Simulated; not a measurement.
# Ca3CdF8: the cell at several levels of theory

Aim: relax Ca3CdF8, fluorite host with PBE, r2SCAN and PBEsol and see how far the functionals disagree on the cell. This is a trial cell built on a prototype, not taken from a measured structure, and it needn't be the compound's ground state.

Code: an electronic-structure code. PAW datasets, plane waves, zero pressure. The calculation is spin-unpolarised, and the structure need not be a phase that has been made.

### Step 1. Starting point

The symmetry is Cmmm (No. 65, orthorhombic); conventional cell a = 7.631 Å, b = 10.791 Å, c = 3.815 Å, 13.09 Å³ an atom. Near Ca stand 8 F at 2.34 Å; near F stand 2 Ca at 2.34 Å and 2 Cd at 2.34 Å; near F stand 4 Ca at 2.34 Å; near F stand 3 Ca at 2.34 Å and 1 Cd at 2.34 Å.

Structure file:

```
Ca F Cd
1.0
     3.81534   -5.39570    0.00000
     3.81534    5.39570    0.00000
     0.00000    0.00000    3.81534
Ca F Cd
3 8 1
Direct
  0.00000 0.00000 0.00000
  0.50000 0.00000 0.50000
  0.00000 0.50000 0.50000
  0.37500 0.62500 0.50000
  0.12500 0.87500 0.50000
  0.87500 0.62500 0.00000
  0.62500 0.87500 0.00000
  0.37500 0.12500 0.00000
  0.12500 0.37500 0.00000
  0.87500 0.12500 0.50000
  0.62500 0.37500 0.50000
  0.50000 0.50000 0.00000
```

### Step 2. PBE: cell and atoms

input.yaml

```yaml
crystal:
  lattice:
    - [3.81533727, -5.39570171, 0.0]
    - [3.81533727, 5.39570171, 0.0]
    - [0.0, 0.0, 3.81533727]
  atoms:
    - { symbol: Ca, position: [0.0, 0.0, 0.0] }
    - { symbol: F, position: [0.375, 0.625, 0.5] }
    - { symbol: F, position: [0.125, 0.875, 0.5] }
    - { symbol: Ca, position: [0.5, 0.0, 0.5] }
    - { symbol: F, position: [0.875, 0.625, 0.0] }
    - { symbol: F, position: [0.625, 0.875, 0.0] }
    - { symbol: Ca, position: [0.0, 0.5, 0.5] }
    - { symbol: F, position: [0.375, 0.125, 0.0] }
    - { symbol: F, position: [0.125, 0.375, 0.0] }
    - { symbol: Cd, position: [0.5, 0.5, 0.0] }
    - { symbol: F, position: [0.875, 0.125, 0.5] }
    - { symbol: F, position: [0.625, 0.375, 0.5] }
kpoints:
  mp_grid: { grid: [4, 4, 6] }
hamiltonian:
  xc: pbe
scf:
  occupations: { method: fermi_dirac, width: 0.02 }
relax:
  f_tol: 0.005
  cell: {}
```

Log:

```text
Engine: dft, x86_64-unknown-linux-gnu
Pseudopotentials: kind: paw
Pseudopotential: Ca, paw, valence charge 10, recommended cutoff 420 eV (normal), Ca.paw
Pseudopotential: F, paw, valence charge 7, recommended cutoff 420 eV (normal), F.paw
Pseudopotential: Cd, paw, valence charge 20, recommended cutoff 420 eV (normal), Cd.paw
Functional definition: PBE
  parameter kappa = 0.804
  parameter beta = 0.06672455060314922
  exchange = pbe_x(kappa = kappa, mu = beta*pi^2/3)
  correlation = pbe_c(beta = beta)
Crystal: 12 atoms, lattice volume = 157.088 Å³
Basis set: ecut = 420 eV, 3079 PW (Γ), exchange–correlation on 90×90×54 points (8 copies of the dense FFT grid, shifted against one another)
Bands: 65, of which v1, the nominal top of the filled ones, is band 53 counted from 1 (52 counted from 0)
Symmetry: 8 space group operations
Space group: Cmmm (ITA 65), of the structure as read, at distance tolerance 5.4e-5 Å
k-points: 28 of 96
Non-local potential: Ca, projectors of the file, l = 0: 3, l = 1: 2, l = 2: 2
Non-local potential: F, projectors of the file, l = 0: 2, l = 1: 2, l = 2: 1
Non-local potential: Cd, projectors of the file, l = 0: 3, l = 1: 2, l = 2: 2, l = 3: 1
PAW form: soft (Blöchl's): semilocal exchange-correlation on the pseudo side does not see the compensation charge
PAW one-centre angular grid: Ca, 110 points (default); XC on 64 Gauss nodes
PAW one-centre angular grid: F, 110 points (default); XC on 64 Gauss nodes
PAW one-centre angular grid: Cd, 590 points (default); XC on 64 Gauss nodes
Initial density: superposition of atomic densities (neutral atoms: chi_scale 0, normalization atom), corrected by the library's trained network
Initial wavefunctions: pseudopotential atomic-orbital guess
Functional: x = pbe(κ = 0.804, μ = 0.2195149727645171), c = pbe(β = 0.06672455060314922)
SCF iter   1: F=—  HF=-20191.430061 eV  |F-HF|=—  |Δ(HF+E_count)|=         —  Δρ=8.82e-4  dr2=9.46e-4  ethr=1.77e-3  ⟨swp⟩=8.8  Hψ=8322  notcnv=0  defer=12
preconditioner: auto → Resta (q_TF=auto, 2.555 Å⁻¹)  ε∞=3.7  [insulator: Δε(μ)=5.384 eV  Ē_g=17.269 eV  σ=0.020 eV  W_gap=1.00  n_scr=48 (ndim 8)  ℏωp=28.4 eV  f_vac=0.120  D(μ)=0.00/eV (n_scr^D=0)  ε∞_Penn≈3.7]
SCF iter   2: F=—  HF=-20191.430779 eV  |F-HF|=—  |Δ(HF+E_count)|=   7.18e-4  Δρ=5.01e-4  dr2=2.36e-4  ethr=8.92e-7  ⟨swp⟩=3.0  Hψ=4419  notcnv=0  defer=96
SCF iter   3: F=—  HF=-20191.431431 eV  |F-HF|=—  |Δ(HF+E_count)|=   6.53e-4  Δρ=2.08e-4  dr2=5.83e-5  ethr=2.22e-7  ⟨swp⟩=2.0  Hψ=2806  notcnv=0  defer=96
SCF iter   4: F=—  HF=-20191.432639 eV  |F-HF|=—  |Δ(HF+E_count)|=   1.21e-3  Δρ=5.65e-5  dr2=4.12e-6  ethr=5.50e-8  ⟨swp⟩=2.1  Hψ=3052  notcnv=0  defer=96
SCF iter   5: F=—  HF=-20191.432639 eV  |F-HF|=—  |Δ(HF+E_count)|=   9.22e-7  Δρ=2.57e-5  dr2=5.83e-7  ethr=3.89e-9  ⟨swp⟩=2.0  Hψ=2948  notcnv=0  defer=96
SCF iter   6: F=—  HF=-20191.432640 eV  |F-HF|=—  |Δ(HF+E_count)|=   1.83e-7  Δρ=1.05e-5  dr2=1.14e-7  ethr=9.43e-11  ⟨swp⟩=4.1  Hψ=5890  notcnv=0
SCF iter   7: F=-20191.432640 eV  HF=-20191.432640 eV  |F-HF|=1.65e-8  |Δ(HF+E_count)|=   4.18e-8  Δρ=2.64e-6  dr2=8.42e-9  ethr=9.43e-11  ⟨swp⟩=4.0  Hψ=5501  notcnv=0
SCF 1 converged in 7 iterations: F = -20191.432640 eV  dr2 = 8.42e-9
relax step   1: F+E_penalty+E_count = -20191.43263971 eV  Δ(F+E_penalty+E_count) = +0.000e0 eV  max|allowed force component| = 2.860e-2 eV/Å  Δτ_max = 0.0000 Å  P = +5.612 GPa  Ω = 157.088 Å³  (7 SCF iters, dr2 threshold 1.00e-7 eV, accepted)
Crystal: 12 atoms, lattice volume = 165.283 Å³
Basis set: ecut = 420 eV, 3251 PW (Γ), exchange–correlation on 90×90×54 points (8 copies of the dense FFT grid, shifted against one another)
Initial density: handed on by an earlier stage of this run
Initial wavefunctions: those handed on with the density
iter 1 solved again at ethr=5.46e-5 eV; its pass at ethr=3.10e-3 eV (dr2=5.78e-2 eV) is discarded
SCF iter   1: F=—  HF=-20191.568986 eV  |F-HF|=—  |Δ(HF+E_count)|=         —  Δρ=4.70e-3  dr2=5.78e-2  ethr=5.46e-5  ⟨swp⟩=2.9  Hψ=7595  notcnv=0  defer=1
preconditioner: auto → Resta (q_TF=auto, 2.534 Å⁻¹)  ε∞=3.6  [insulator: Δε(μ)=5.167 eV  Ē_g=17.074 eV  σ=0.020 eV  W_gap=1.00  n_scr=48 (ndim 8)  ℏωp=27.7 eV  f_vac=0.134  D(μ)=0.00/eV (n_scr^D=0)  ε∞_Penn≈3.6]
SCF iter   2: F=—  HF=-20191.550672 eV  |F-HF|=—  |Δ(HF+E_count)|=   1.83e-2  Δρ=2.70e-3  dr2=1.39e-2  ethr=5.46e-5  ⟨swp⟩=3.1  Hψ=3158  notcnv=0
SCF iter   3: F=—  HF=-20191.546045 eV  |F-HF|=—  |Δ(HF+E_count)|=   4.63e-3  Δρ=1.09e-3  dr2=2.80e-3  ethr=1.32e-5  ⟨swp⟩=2.0  Hψ=3266  notcnv=0  defer=224
SCF iter   4: F=—  HF=-20191.546281 eV  |F-HF|=—  |Δ(HF+E_count)|=   2.36e-4  Δρ=4.21e-4  dr2=3.20e-4  ethr=2.64e-6  ⟨swp⟩=2.1  Hψ=2505  notcnv=0  defer=224
SCF iter   5: F=—  HF=-20191.547486 eV  |F-HF|=—  |Δ(HF+E_count)|=   1.20e-3  Δρ=1.64e-4  dr2=3.95e-5  ethr=3.02e-7  ⟨swp⟩=2.0  Hψ=3099  notcnv=0  defer=224
SCF iter   6: F=—  HF=-20191.547545 eV  |F-HF|=—  |Δ(HF+E_count)|=   5.93e-5  Δρ=6.29e-5  dr2=5.11e-6  ethr=3.73e-8  ⟨swp⟩=2.0  Hψ=2550  notcnv=0  defer=224
SCF iter   7: F=—  HF=-20191.547555 eV  |F-HF|=—  |Δ(HF+E_count)|=   9.88e-6  Δρ=4.68e-5  dr2=2.19e-6  ethr=1.13e-9  ⟨swp⟩=4.4  Hψ=6097  notcnv=0
SCF iter   8: F=-20191.547556 eV  HF=-20191.547555 eV  |F-HF|=2.21e-7  |Δ(HF+E_count)|=   3.70e-7  Δρ=7.96e-6  dr2=6.74e-8  ethr=1.13e-9  ⟨swp⟩=4.0  Hψ=5695  notcnv=0
SCF 2 converged in 8 iterations: F = -20191.547556 eV  dr2 = 6.74e-8
relax step   2: F+E_penalty+E_count = -20191.54755554 eV  Δ(F+E_penalty+E_count) = -1.149e-1 eV  max|allowed force component| = 3.460e-2 eV/Å  Δτ_max = 0.0039 Å  P = +0.264 GPa  Ω = 165.283 Å³  energy of the carried Pulay correction = -3.047e-2 eV  (8 SCF iters, dr2 threshold 1.20e-6 eV, accepted)
Crystal: 12 atoms, lattice volume = 165.730 Å³
iter 1 solved again at ethr=2.40e-7 eV; its pass at ethr=3.10e-3 eV (dr2=2.55e-4 eV) is discarded
SCF iter   1: F=—  HF=-20191.545197 eV  |F-HF|=—  |Δ(HF+E_count)|=         —  Δρ=4.67e-4  dr2=2.55e-4  ethr=2.40e-7  ⟨swp⟩=2.1  Hψ=7421  notcnv=0
preconditioner: auto → Resta (q_TF=auto, 2.532 Å⁻¹)  ε∞=3.7  [insulator: Δε(μ)=5.113 eV  Ē_g=16.987 eV  σ=0.020 eV  W_gap=1.00  n_scr=48 (ndim 8)  ℏωp=27.7 eV  f_vac=0.128  D(μ)=0.00/eV (n_scr^D=0)  ε∞_Penn≈3.7]
SCF iter   2: F=—  HF=-20191.545130 eV  |F-HF|=—  |Δ(HF+E_count)|=   6.70e-5  Δρ=2.43e-4  dr2=5.79e-5  ethr=2.40e-7  ⟨swp⟩=2.0  Hψ=2526  notcnv=0
SCF iter   3: F=—  HF=-20191.546589 eV  |F-HF|=—  |Δ(HF+E_count)|=   1.46e-3  Δρ=9.33e-5  dr2=1.34e-5  ethr=5.46e-8  ⟨swp⟩=2.0  Hψ=3192  notcnv=0
SCF iter   4: F=—  HF=-20191.546588 eV  |F-HF|=—  |Δ(HF+E_count)|=   1.47e-6  Δρ=2.96e-5  dr2=1.64e-6  ethr=1.27e-8  ⟨swp⟩=2.0  Hψ=2533  notcnv=0
SCF iter   5: F=—  HF=-20191.546589 eV  |F-HF|=—  |Δ(HF+E_count)|=   7.69e-7  Δρ=1.47e-5  dr2=2.86e-7  ethr=1.55e-9  ⟨swp⟩=2.0  Hψ=2791  notcnv=0
SCF iter   6: F=-20191.546589 eV  HF=-20191.546589 eV  |F-HF|=4.36e-8  |Δ(HF+E_count)|=   8.65e-8  Δρ=5.76e-6  dr2=3.46e-8  ethr=1.85e-10  ⟨swp⟩=4.0  Hψ=5699  notcnv=0
SCF 3 converged in 6 iterations: F = -20191.546589 eV  dr2 = 3.46e-8
relax step   3: F+E_penalty+E_count = -20191.54658880 eV  Δ(F+E_penalty+E_count) = +9.667e-4 eV  max|allowed force component| = 5.618e-3 eV/Å  Δτ_max = 0.0045 Å  P = +0.012 GPa  Ω = 165.730 Å³  energy of the carried Pulay correction = -3.209e-2 eV  (6 SCF iters, dr2 threshold 1.96e-7 eV, accepted)
[... 10 lines left out ...]
relax step   4: F+E_penalty+E_count = -20191.54651127 eV  Δ(F+E_penalty+E_count) = +7.752e-5 eV  max|allowed force component| = 1.178e-3 eV/Å  Δτ_max = 0.0008 Å  P = -0.002 GPa  Ω = 165.754 Å³  energy of the carried Pulay correction = -3.218e-2 eV  (6 SCF iters, dr2 threshold 1.97e-9 eV, accepted)
[... 11 lines left out ...]
relax step   5: F+E_penalty+E_count = -20191.59228133 eV  Δ(F+E_penalty+E_count) = -4.577e-2 eV  max|allowed force component| = 1.321e-3 eV/Å  Δτ_max = 0.0000 Å  P = +0.534 GPa  Ω = 165.754 Å³  stress off target by 5.50e-1 GPa  SCF on the basis re-selected at this cell (its energy is not comparable with the rows above)  (8 SCF iters)
[... 10 lines left out ...]
relax step   6: F+E_penalty+E_count = -20191.59054932 eV  Δ(F+E_penalty+E_count) = +1.732e-3 eV  max|allowed force component| = 1.197e-3 eV/Å  Δτ_max = 0.0004 Å  P = +0.055 GPa  Ω = 166.683 Å³  energy of the carried Pulay correction = -3.436e-3 eV  (5 SCF iters, dr2 threshold 7.55e-7 eV, accepted)
[... 10 lines left out ...]
relax step   7: F+E_penalty+E_count = -20191.59016080 eV  Δ(F+E_penalty+E_count) = +3.885e-4 eV  max|allowed force component| = 5.909e-4 eV/Å  Δτ_max = 0.0002 Å  P = +0.001 GPa  Ω = 166.791 Å³  energy of the carried Pulay correction = -3.846e-3 eV  (6 SCF iters, dr2 threshold 1.01e-8 eV, accepted)
Basis set: ecut = 420 eV, 3251 PW (Γ), exchange–correlation on 96×96×54 points (8 copies of the dense FFT grid, shifted against one another)
iter 1 solved again at ethr=4.97e-8 eV; its pass at ethr=3.10e-3 eV (dr2=5.27e-5 eV) is discarded
SCF iter   1: F=—  HF=-20191.595574 eV  |F-HF|=—  |Δ(HF+E_count)|=         —  Δρ=7.29e-5  dr2=1.49e-6  ethr=4.97e-8  ⟨swp⟩=3.6  Hψ=15677  notcnv=0
preconditioner: auto → Resta (q_TF=auto, 2.530 Å⁻¹)  ε∞=3.6  [insulator: Δε(μ)=5.074 eV  Ē_g=16.948 eV  σ=0.020 eV  W_gap=1.00  n_scr=48 (ndim 8)  ℏωp=27.6 eV  f_vac=0.131  D(μ)=0.00/eV (n_scr^D=0)  ε∞_Penn≈3.6]
SCF iter   2: F=—  HF=-20191.594088 eV  |F-HF|=—  |Δ(HF+E_count)|=   1.49e-3  Δρ=3.05e-5  dr2=4.51e-7  ethr=1.41e-9  ⟨swp⟩=2.0  Hψ=3276  notcnv=0
SCF iter   3: F=—  HF=-20191.594089 eV  |F-HF|=—  |Δ(HF+E_count)|=   8.62e-7  Δρ=1.53e-5  dr2=5.99e-8  ethr=4.26e-10  ⟨swp⟩=2.0  Hψ=2440  notcnv=0
SCF iter   4: F=—  HF=-20191.594089 eV  |F-HF|=—  |Δ(HF+E_count)|=   2.82e-7  Δρ=1.89e-6  dr2=2.83e-9  ethr=5.65e-11  ⟨swp⟩=2.0  Hψ=2825  notcnv=0
SCF iter   5: F=—  HF=-20191.594089 eV  |F-HF|=—  |Δ(HF+E_count)|=  9.46e-11  Δρ=5.64e-7  dr2=3.17e-10  ethr=2.67e-12  ⟨swp⟩=2.0  Hψ=3103  notcnv=0
SCF iter   6: F=-20191.594089 eV  HF=-20191.594089 eV  |F-HF|=6.18e-11  |Δ(HF+E_count)|=  1.53e-10  Δρ=1.52e-7  dr2=4.21e-11  ethr=1.00e-12  ⟨swp⟩=5.9  Hψ=6646  notcnv=0
SCF 8 converged in 6 iterations: F = -20191.594089 eV  dr2 = 4.21e-11
relax step   8: F+E_penalty+E_count = -20191.59408891 eV  Δ(F+E_penalty+E_count) = -3.928e-3 eV  max|allowed force component| = 5.872e-4 eV/Å  Δτ_max = 0.0000 Å  P = +0.019 GPa  Ω = 166.791 Å³  stress off target by 2.01e-2 GPa  SCF on the basis re-selected at this cell (its energy is not comparable with the rows above)  (6 SCF iters)
basis re-selected at this cell: Δ(F+E_penalty+E_count) = -3.928e-3 eV, ΔP = +0.019 GPa vs the last step (what re-selecting the basis moved, of the pressure what is left beyond the Pulay correction that the steps carried, after the strain that the cell walked since its last selection, with what the two solves' SCF thresholds leave and, on support functions, any second-order correction that the steps lacked; it is no measure of the basis error at this ecutwfc). The dense FFT grid was sized anew with the basis: this SCF ran on 48×48×27 points, the steps before it on 45×45×27, so part of this shift can come from that change (see relax.cell in the input reference). This SCF's stress stands 2.01e-2 GPa from its target on what of the cell is left free (relax.cell.stress_tol is 5.00e-2 GPa) and its largest allowed force component is 5.87e-4 eV/Å (relax.f_tol is 5.00e-3 eV/Å): within both
SCF converged after 6 iterations
Free energy (F): -20191.594089 eV
Harris-Foulkes:  -20191.594089 eV  (|F-HF|=6.18e-11)
Internal energy: -20191.594089 eV  (E = F + TS)
E sigma→0 (E₀):  -20191.594089 eV
Fermi energy:    6.287685 eV
--- Per-component energies (eV) ---
  E_band       = -1103.421821
  E_kinetic    = 2996.318872
  E_local      = -10296.210642  (includes V_loc(G=0)·N_el)
  E_nonlocal   = 813.946485
  E_hartree    = 4104.642809
  E_xc         = -1231.264145
  E_vxc        = -1558.959646  (∫ρ·V_xc dr)
  E_paw        = -8266.010692  (= ΣΔE_a)
  E_vpaw       = -1267.819165  (= ΣTr[D̂ρ^β])
  E_aug_tail   = 0.016347  (compensation charges beyond the density's cutoff)
  E_ewald      = -8313.033124
  E_smearing   = -0.000000  (= −TS)
  E_closure    = -0.000000  (closes the sum)
  Σ components = -20191.594089   (vs F -20191.594089, Δ=0.00e0)
--- Forces (eV/Å), atoms counted from 1 ---
  atom   1  Ca     0.00000000     0.00000000     0.00000000
  atom   2  F      0.00000000    -0.00058720    -0.00000000
  atom   3  F      0.00000000     0.00020030    -0.00000000
  atom   4  Ca     0.00000000     0.00000000     0.00000000
  atom   5  F     -0.00013133    -0.00013953     0.00000000
  atom   6  F     -0.00013133     0.00013953     0.00000000
  atom   7  Ca     0.00000000     0.00000000     0.00000000
  atom   8  F      0.00013133    -0.00013953    -0.00000000
  atom   9  F      0.00013133     0.00013953    -0.00000000
  atom  10  Cd     0.00000000     0.00000000     0.00000000
  atom  11  F      0.00000000    -0.00020030     0.00000000
  atom  12  F      0.00000000     0.00058720     0.00000000
  max |Σ_I F_I| component: 1.08e-19 eV/Å
--- Stress (GPa, compression-positive) ---
        0.020062       0.000000      -0.000000
        0.000000       0.018153      -0.000000
       -0.000000      -0.000000       0.020034
  P = ⅓ Tr σ = 0.0194 GPa (0.194 kbar)
--- Band table (eV; the first three rows and the last of 28) ---
  k-point 0: bands = ["-94.6187", "-55.7234", "-55.7213", "-55.7180", "-32.5113", "-32.4757", "-32.4724", "-16.4943", "-16.3187", "-16.2776", "-16.2434", "-15.9547", "-15.9340", "-15.8171", "-15.5276", "-13.5315", "-13.5109", "-13.4782", "-13.4738", "-13.4666", "-13.4630", "-13.1342", "-13.1174", "-12.8978", "-1.1892", "-1.0576", "-0.9826", "-0.7833", "-0.6349", "0.8727", "1.7429", "1.7739", "1.7879", "1.8763", "1.8849", "1.9776", "2.2812", "2.3056", "2.3149", "2.3664", "2.5119", "2.6143", "2.6664", "2.7636", "2.8112", "2.8131", "2.9352", "3.3281", "3.3322", "3.3342", "3.5275", "3.6095", "3.6552", "8.8110", "11.9026", "12.7697", "12.7842", "12.7856", "12.9397", "12.9411", "13.3936", "13.3995", "13.5935", "13.6162", "13.6815"]
  k-point 1: bands = ["-94.6187", "-55.7234", "-55.7213", "-55.7182", "-32.5075", "-32.4747", "-32.4700", "-16.4224", "-16.3339", "-16.2646", "-16.2089", "-16.0201", "-16.0004", "-15.9147", "-15.5701", "-13.5069", "-13.4819", "-13.4728", "-13.4268", "-13.3820", "-13.3816", "-13.1828", "-13.1328", "-12.9624", "-1.0747", "-0.9891", "-0.9613", "-0.7870", "-0.6867", "0.8495", "1.6032", "1.7578", "1.8212", "1.8493", "1.9400", "1.9857", "2.0006", "2.0524", "2.1496", "2.5553", "2.5647", "2.5868", "2.6499", "2.9239", "3.0237", "3.0684", "3.0716", "3.2191", "3.2235", "3.3193", "3.4458", "3.4995", "3.6550", "9.2280", "12.0220", "12.5515", "12.6225", "12.8499", "12.9301", "13.0269", "13.1355", "13.4888", "13.6688", "13.6892", "13.8935"]
  k-point 2: bands = ["-94.6187", "-55.7233", "-55.7213", "-55.7186", "-32.4995", "-32.4729", "-32.4651", "-16.3674", "-16.2739", "-16.1926", "-16.1760", "-16.1711", "-16.1362", "-15.9943", "-15.7076", "-13.5116", "-13.4820", "-13.4743", "-13.2740", "-13.2425", "-13.2280", "-13.2043", "-13.1856", "-13.0902", "-0.9404", "-0.9182", "-0.7988", "-0.7828", "-0.7098", "0.7732", "1.4073", "1.4455", "1.6058", "1.7789", "1.8404", "2.0425", "2.1076", "2.2009", "2.2615", "2.4758", "2.5422", "2.5625", "2.6158", "2.7619", "2.9552", "3.0306", "3.2754", "3.2976", "3.3467", "3.3556", "3.3844", "3.5945", "3.6397", "10.1494", "12.1548", "12.2066", "12.4168", "12.9049", "12.9769", "13.1921", "13.1991", "13.3636", "13.4430", "13.6623", "13.8125"]
  k-point 27: bands = ["-94.6187", "-55.7233", "-55.7212", "-55.7188", "-32.4952", "-32.4723", "-32.4627", "-16.5070", "-16.4633", "-16.3134", "-16.1930", "-15.9580", "-15.9406", "-15.8172", "-15.8165", "-13.5285", "-13.5276", "-13.5247", "-13.5126", "-13.4786", "-13.2431", "-13.0565", "-12.9729", "-12.8833", "-0.9370", "-0.9008", "-0.8750", "-0.6511", "-0.6367", "0.5210", "1.3037", "1.5531", "1.7538", "1.7817", "2.0236", "2.0422", "2.3185", "2.3337", "2.3467", "2.3552", "2.3861", "2.5903", "2.6247", "2.6699", "2.7153", "2.7668", "2.8071", "3.2750", "3.4623", "3.5439", "3.5980", "3.6219", "3.6974", "10.7194", "11.9676", "12.0664", "12.9302", "12.9465", "13.1051", "13.2748", "13.3490", "13.4632", "13.4638", "13.6666", "13.8192"]
--- Relaxed structure (6 steps of the walk, 6 accepted, 2 SCFs on fresh bases) ---
  F+E_penalty+E_count = -20191.59408891 eV   max|allowed force component| = 5.872e-4 eV/Å   (the final SCF, on the basis selected at the relaxed cell)
  cell:  # Å, volume = 166.7913 Å³
    - [3.8951115864424937, -5.504442463150435, 0.0]
    - [3.8951115864424937, 5.504442463150435, 0.0]
    - [0.0, 0.0, 3.889647753657545]
  atoms:
    - { symbol: Ca, position: [-2.0365175970393935e-20, -8.643785477085682e-21, 0.0] }
    - { symbol: F, position: [0.37504549524642816, 0.6249545047535718, 0.5] }
    - { symbol: F, position: [0.12532604963920257, 0.8746739503607974, 0.5] }
    - { symbol: Ca, position: [0.5, 2.7755575615628914e-17, 0.5] }
    - { symbol: F, position: [0.8748693122395943, 0.6247291919993625, 0.0] }
    - { symbol: F, position: [0.6247291919993625, 0.8748693122395943, 0.0] }
    - { symbol: Ca, position: [2.7755575615628914e-17, 0.5, 0.5] }
    - { symbol: F, position: [0.3752708080006376, 0.12513068776040573, 0.0] }
    - { symbol: F, position: [0.12513068776040573, 0.3752708080006376, 0.0] }
    - { symbol: Cd, position: [0.5, 0.5, 0.0] }
    - { symbol: F, position: [0.8746739503607974, 0.12532604963920257, 0.5] }
    - { symbol: F, position: [0.6249545047535718, 0.37504549524642816, 0.5] }
```

It took 7.3 s on 1 × NVIDIA H100 80GB HBM3 with 2 threads of AMD EPYC 7R13 (Zen 3), shared host; peak host memory 1 GiB.

The path of the relaxation:

| step | energy change (meV/atom) | largest force (eV/Å) | pressure (GPa) | volume (Å³/atom) |
| --- | --- | --- | --- | --- |
| 1 | 0.0 | 0.0286 | 5.61 | 13.091 |
| 2 | -9.6 | 0.0346 | 0.26 | 13.774 |
| 3 | -9.5 | 0.0056 | 0.01 | 13.811 |
| 4 | -9.5 | 0.0012 | 0.00 | 13.813 |
| 5 | -13.3 | 0.0013 | 0.53 | 13.813 |
| 6 | -13.2 | 0.0012 | 0.05 | 13.890 |
| 7 | -13.1 | 0.0006 | 0.00 | 13.899 |
| 8 | -13.5 | 0.0006 | 0.02 | 13.899 |

Steps 5, 8 solve the same cell on a plane-wave basis chosen anew, so the energy can jump there without a move.

The table lists every geometry solved, with passes on a fresh basis, whose energies don't compare exactly with the rows above.

|  | before | after | change |
| --- | --- | --- | --- |
| a (Å) | 7.631 | 7.790 | +2.09 % |
| b (Å) | 10.791 | 11.009 | +2.02 % |
| c (Å) | 3.815 | 3.890 | +1.95 % |
| volume (Å³/atom) | 13.091 | 13.899 | +6.18 % |
| shortest distance (Å) | 2.336 | 2.382 | +1.95 % |
| space group | Cmmm | Cmmm | same |

(Continued in part 2 of 3.)
